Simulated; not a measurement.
Run this with the program's Python interface and show what comes out.

The script, `bde_ch5alosi.py`:
```python
import dft as az


def single_point(molecule, charge=0, unpaired=0):
    calc = (
        molecule.calculation()
        .basis(gaussian="cc-pVDZ")
        .functional("hf")
    )
    if charge:
        calc = calc.charge(charge)
    if unpaired:
        calc = calc.spin("collinear", total=unpaired)
    return calc.run(threads=1).report["free_energy_ev"]

def without(molecule, index):
    rest = az.Crystal.molecule()
    for i, site in enumerate(molecule.cartesian_sites):
        if i != index:
            rest = rest.atom(site.symbol, site.position_ang)
    return rest

geometry_ang = [
    ("Al", (-1.0591, 1.27, 0.1813)),
    ("C", (0.625, 0.3415, 0.2608)),
    ("O", (1.0183, -0.0323, -0.999)),
    ("Si", (0.5902, -1.4477, -0.101)),
    ("H", (-1.8151, 1.5354, -1.2603)),
    ("H", (-1.8072, 1.8423, 1.5092)),
    ("H", (1.5089, 0.6686, 0.8969)),
    ("H", (-0.6688, -1.9505, -0.7421)),
    ("H", (1.6963, -2.2736, 0.2371)),
]
molecule = az.Crystal.molecule()
for symbol, xyz in geometry_ang:
    molecule = molecule.atom(symbol, xyz)

whole = single_point(molecule, 0)
hydrogen = single_point(az.Crystal.molecule().atom("H", (0, 0, 0)), 0, 1)
print(f"E(molecule) = {whole:.5f} eV, E(H) = {hydrogen:.5f} eV")
for index in [5, 6, 8]:
    radical = single_point(without(molecule, index), 0, 1)
    print(f"H{index}: homolysis {23.060548 * (radical + hydrogen - whole):.1f} kcal/mol")
```

```console
$ python bde_ch5alosi.py
E(molecule) = -17589.84952 eV, E(H) = -13.58606 eV
H5: homolysis 67.2 kcal/mol
H6: homolysis 74.8 kcal/mol
H8: homolysis 72.7 kcal/mol
```

Caveats:
- Total energies depend on the basis set; only differences at equal settings carry meaning.
- The geometry is a force-field or estimated start, not a minimum of this method, and the basis set is short of its limit. All parts are taken at fixed geometry, without zero-point energy.
- Hartree-Fock leaves correlation out, so bond, atomisation and ionisation energies come out well too low.
- It ran for 7.6 s on 1 thread of AMD EPYC 7B13 (Zen 3), on a shared host, peak memory 0.25 GiB.
